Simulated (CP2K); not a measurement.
# C3H7NSi (SMILES C#C[SiH2]CN) at AM1

What is the vertical ionisation energy of C3H7NSi at AM1? 

The calculation is run with CP2K 2026.2.

4 further runs of the same task are left out: 1 that didn't finish, 3 set aside as unsound or not needed.

**1. Starting point**

The species is C3H7NSi (12 atoms), meant as a singlet with charge 0. As SMILES, `C#C[SiH2]CN`. The shape comes from a force field and isn't a relaxed structure. This is one conformer, not always the lowest.

Bond lengths: C1–C2 1.140 Å, C2–Si3 1.860 Å, Si3–C4 1.918 Å, C4–N5 1.429 Å, C1–H6 1.136 Å, Si3–H7 1.543 Å, Si3–H8 1.451 Å, C4–H9 1.029 Å, C4–H10 1.131 Å, N5–H11 1.042 Å, N5–H12 0.998 Å. Some angles: C1–C2–Si3 178.9°, C2–Si3–C4 113.5°, Si3–C4–N5 113.7°, C2–C1–H6 177.0°, C2–Si3–H7 109.9°, C2–Si3–H8 111.6°, C4–Si3–H7 106.8°, C4–Si3–H8 109.2°, Si3–C4–H9 108.2°, Si3–C4–H10 103.1°.

**2. Energy and forces at AM1**

The input, run.py:

```python
import numpy as np
from ase import Atoms
from ase.calculators.cp2k import CP2K

atoms = Atoms(['C', 'C', 'Si', 'C', 'N', 'H', 'H', 'H', 'H', 'H', 'H', 'H'],
              positions=[(-2.221500, 0.854600, 1.532900),
                         (-1.353700, 0.189000, 1.211500),
                         (0.058400, -0.916500, 0.718600),
                         (0.841200, -0.452000, -0.969300),
                         (1.277900, 0.906800, -1.044800),
                         (-3.085600, 1.542300, 1.799900),
                         (1.183900, -0.832200, 1.770400),
                         (-0.338700, -2.312000, 0.692600),
                         (1.585600, -1.132300, -1.175700),
                         (-0.015300, -0.588400, -1.695300),
                         (0.499600, 1.574300, -0.857100),
                         (1.645100, 1.111300, -1.949600)])
atoms.set_cell([16.7, 15.9, 15.7])
atoms.center()
template = """
&FORCE_EVAL
  METHOD QS
  &DFT
    &QS
      METHOD AM1
      EPS_DEFAULT 1.0E-10
      &SE
        &COULOMB
          CUTOFF [angstrom] 50
          RC_RANGE [angstrom] 0
        &END COULOMB
        &EXCHANGE
          CUTOFF [angstrom] 50
          RC_RANGE [angstrom] 0
        &END EXCHANGE
      &END SE
    &END QS
    &POISSON
      PERIODIC NONE
      POISSON_SOLVER ANALYTIC
    &END POISSON
    &SCF
      SCF_GUESS ATOMIC
      EPS_SCF 1.0E-06
      MAX_SCF 30
      &OT
        MINIMIZER DIIS
        PRECONDITIONER FULL_ALL
      &END OT
      &OUTER_SCF
        EPS_SCF 1.0E-06
        MAX_SCF 10
      &END OUTER_SCF
    &END SCF
    &PRINT
      &MOMENTS
        PERIODIC F
        REFERENCE COM
        MAX_MOMENT 1
      &END MOMENTS
      &MO_CUBES
        NLUMO 5
        NHOMO -1
        WRITE_CUBE F
      &END MO_CUBES
      &HIRSHFELD OFF
      &END HIRSHFELD
    &END PRINT
  &END DFT
  &SUBSYS
  &END SUBSYS
&END FORCE_EVAL
"""
cp2k = CP2K(command="cp2k.psmp -s", label="mol", inp=template, basis_set=None, basis_set_file=None, potential_file=None, pseudo_potential=None, xc=None, cutoff=None, max_scf=None, charge=None, uks=False,
            force_eval_method=None, print_level="LOW", poisson_solver=None, stress_tensor=False)
atoms.calc = cp2k
print("E / eV:", round(atoms.get_potential_energy(), 6))
forces = atoms.get_forces()
print(np.array2string(forces, precision=5, suppress_small=True))
print("largest force / (eV/A): %.4f" % np.linalg.norm(forces, axis=1).max())
```

Run with:

```
$ OMP_NUM_THREADS=1 python run.py
```

Log:

```text
E / eV: -769.425197
[[-7.47177  5.88687  2.45115]
 [ 7.49954 -5.88131 -2.70039]
 [-0.10878  1.86278  1.22249]
 [-3.80852  2.17687  1.05265]
 [-0.5723   0.96844  0.73627]
 [ 1.80227 -1.4793  -0.44511]
 [-0.99613 -0.0009  -0.76147]
 [-0.15445 -0.06204 -0.10062]
 [ 2.65769 -2.01424 -0.80551]
 [ 0.03456 -0.41871 -0.249  ]
 [ 1.04033 -1.08611 -0.26971]
 [ 0.07756  0.04764 -0.13075]]
largest force / (eV/A): 9.9058
```

mol.out (excerpt; [...] marks lines left out):

```text
CP2K| version string:                                       CP2K version 2026.2
[...]
 GLOBAL| Method name                                                        CP2K
[...]
 GLOBAL| Run type                                                   ENERGY_FORCE
[...]
 *** WARNING in qs_kind_types.F:2264 :: Information provided in the input ***
 *** file regarding BASIS for KIND <C> will be ignored!                   ***
 *** WARNING in qs_kind_types.F:2264 :: Information provided in the input ***
 *** file regarding BASIS for KIND <Si> will be ignored!                  ***
 *** WARNING in qs_kind_types.F:2264 :: Information provided in the input ***
 *** file regarding BASIS for KIND <N> will be ignored!                   ***
 *** WARNING in qs_kind_types.F:2264 :: Information provided in the input ***
 *** file regarding BASIS for KIND <H> will be ignored!                   ***
[...]
                             - Atoms:                                         12
[...]
                             - Spherical basis functions:                     27
[...]
 Number of electrons:                                                         28
[...]
     1 OT DIIS     0.15E+00    0.0     0.38283206       -22.3212354587 -2.23E+01
[...]
    10 OT DIIS     0.15E+00    0.0     0.00000089       -28.2758569363 -1.65E-09
  *** SCF run converged in    10 steps ***
  Core-core repulsion energy [eV]:                           1830.88715343475747
  Core Hamiltonian energy [eV]:                             -1188.40881466866881
  Two-electron integral energy [eV]:                        -2823.80707146719487
  Electronic energy [eV]:                                   -2600.31235040226602
  Total energy [eV]:                                         -769.42519696750878
  Atomic reference energy [eV]:                               771.27920249644546
  Heat of formation [kcal/mol]:                                42.75438656806967
[...]
 SE_DIPOLE| Moment [Debye]          1.39273563      -0.03899571       1.06217002
 SE_DIPOLE| Derivative [a.u.]       0.00000000       0.00000000       0.00000000
 *** WARNING in qs_scf_post_se.F:140 :: Printing of MO cube files not ***
 *** implemented for Semi-Empirical method.                           ***
 ENERGY| Total FORCE_EVAL ( QS ) energy [hartree]            -28.275856936375469
[...]
```

It took 2.2 s on 1 thread of Intel Xeon Platinum 8488C (Sapphire Rapids), shared host; peak memory 0.19 GiB.

**3. The doublet cation**

The input, cp2k_ase.py:

```python
import numpy as np
from ase import Atoms
from ase.calculators.cp2k import CP2K

atoms = Atoms(['C', 'C', 'Si', 'C', 'N', 'H', 'H', 'H', 'H', 'H', 'H', 'H'],
              positions=[(-2.221500, 0.854600, 1.532900),
                         (-1.353700, 0.189000, 1.211500),
                         (0.058400, -0.916500, 0.718600),
                         (0.841200, -0.452000, -0.969300),
                         (1.277900, 0.906800, -1.044800),
                         (-3.085600, 1.542300, 1.799900),
                         (1.183900, -0.832200, 1.770400),
                         (-0.338700, -2.312000, 0.692600),
                         (1.585600, -1.132300, -1.175700),
                         (-0.015300, -0.588400, -1.695300),
                         (0.499600, 1.574300, -0.857100),
                         (1.645100, 1.111300, -1.949600)])
atoms.set_cell([16.7, 15.9, 15.7])
atoms.center()
cp2k_input = """
&FORCE_EVAL
   METHOD QS
   &DFT
      CHARGE 1
      MULTIPLICITY 2
      LSD T
      &QS
         METHOD AM1
         EPS_DEFAULT 1.0E-10
         &SE
            &COULOMB
               CUTOFF [angstrom] 50
               RC_RANGE [angstrom] 0
            &END COULOMB
            &EXCHANGE
               CUTOFF [angstrom] 50
               RC_RANGE [angstrom] 0
            &END EXCHANGE
         &END SE
      &END QS
      &POISSON
         PERIODIC NONE
         POISSON_SOLVER ANALYTIC
      &END POISSON
      &SCF
         SCF_GUESS ATOMIC
         EPS_SCF 1.0E-06
         MAX_SCF 150
         ADDED_MOS 4
         &DIAGONALIZATION
            ALGORITHM STANDARD
         &END DIAGONALIZATION
         &MIXING
            METHOD DIRECT_P_MIXING
            ALPHA 0.4
         &END MIXING
      &END SCF
      &PRINT
         &MOMENTS
            PERIODIC F
            REFERENCE COM
            MAX_MOMENT 1
         &END MOMENTS
         &MO ON
            ENERGIES T
            OCCUPATION_NUMBERS T
            NDIGITS 6
            &EACH
               QS_SCF 0
            &END EACH
            ADD_LAST NUMERIC
         &END MO
         &HIRSHFELD OFF
         &END HIRSHFELD
      &END PRINT
   &END DFT
   # structure
   &SUBSYS
   &END SUBSYS
&END FORCE_EVAL
"""
calculator = CP2K(command="cp2k.psmp -s", label="mol", inp=cp2k_input, basis_set=None, basis_set_file=None, potential_file=None, pseudo_potential=None, xc=None, cutoff=None, max_scf=None, charge=None, uks=False,
            force_eval_method=None, print_level="LOW", poisson_solver=None, stress_tensor=False)
atoms.calc = calculator
print("E / eV:", round(atoms.get_potential_energy(), 6))
forces = atoms.get_forces()
print(np.array2string(forces, precision=5, suppress_small=True))
print("largest force / (eV/A): %.4f" % np.linalg.norm(forces, axis=1).max())
```

Run with:

```
$ OMP_NUM_THREADS=1 python cp2k_ase.py
```

Log:

```text
E / eV: -760.533949
[[-7.41084  5.79465  2.46801]
 [ 8.08835 -5.94761 -3.21657]
 [-1.13439  1.41262  2.50835]
 [-1.72868  3.65261  2.04044]
 [-3.84575 -1.55251 -1.7453 ]
 [ 1.63024 -1.38754 -0.3577 ]
 [-0.87058  0.08336 -0.92756]
 [-0.08659 -0.08849 -0.24561]
 [ 2.78936 -2.28674 -0.98842]
 [-0.38428  0.04224 -0.40533]
 [ 1.19552 -0.24593  0.7783 ]
 [ 1.75764  0.52334  0.09139]]
largest force / (eV/A): 10.5424
```

mol.out (excerpt; [...] marks lines left out):

```text
CP2K| version string:                                       CP2K version 2026.2
[...]
 GLOBAL| Method name                                                        CP2K
[...]
 GLOBAL| Run type                                                   ENERGY_FORCE
[...]
 *** WARNING in qs_kind_types.F:2264 :: Information provided in the input ***
 *** file regarding BASIS for KIND <C> will be ignored!                   ***
 *** WARNING in qs_kind_types.F:2264 :: Information provided in the input ***
 *** file regarding BASIS for KIND <Si> will be ignored!                  ***
 *** WARNING in qs_kind_types.F:2264 :: Information provided in the input ***
 *** file regarding BASIS for KIND <N> will be ignored!                   ***
 *** WARNING in qs_kind_types.F:2264 :: Information provided in the input ***
 *** file regarding BASIS for KIND <H> will be ignored!                   ***
[...]
                             - Atoms:                                         12
[...]
                             - Spherical basis functions:                     27
[...]
 Number of electrons:                                                         14
[...]
     1 P_Mix/Diag. 0.40E+00    0.0     0.42658968       -20.0153174063 -2.00E+01
[...]
    21 DIIS/Diag.  0.47E-06    0.0     0.00000081       -27.9491095710 -1.12E-11
  *** SCF run converged in    21 steps ***
  Core-core repulsion energy [eV]:                           1830.88715343475747
  Core Hamiltonian energy [eV]:                             -1159.56551960820184
  Two-electron integral energy [eV]:                        -2863.71116562300313
  Electronic energy [eV]:                                   -2591.42110241970340
  Total energy [eV]:                                         -760.53394898494582
  Atomic reference energy [eV]:                               771.27920249644546
  Heat of formation [kcal/mol]:                               247.79145220028749
[...]
 SE_DIPOLE| Moment [Debye]         -3.10632037      -2.80686463       6.09059008
 SE_DIPOLE| Derivative [a.u.]       0.00000000       0.00000000       0.00000000
 ENERGY| Total FORCE_EVAL ( QS ) energy [hartree]            -27.949109570985541
[...]
```

It took 1.8 s on 1 thread of Intel Xeon Platinum 8488C (Sapphire Rapids), shared host; peak memory 0.19 GiB.

**4. Summary of results**

Level: AM1.

```
                                          quantity           value
                     singlet C3H7NSi: total energy    -28.27586 Eh
                    singlet C3H7NSi: dipole moment          1.75 D
                singlet C3H7NSi: heat of formation   42.8 kcal/mol
                      doublet cation: total energy    -27.94911 Eh
doublet cation: HOMO energy (highest over α and β)       -15.10 eV
 doublet cation: LUMO energy (lowest over α and β)        -8.22 eV
                 doublet cation: heat of formation  247.8 kcal/mol
vertical ionisation energy (to the doublet cation)        8.891 eV
```

What this shows: The vertical ionisation energy comes to 8.89 eV (205 kcal/mol).
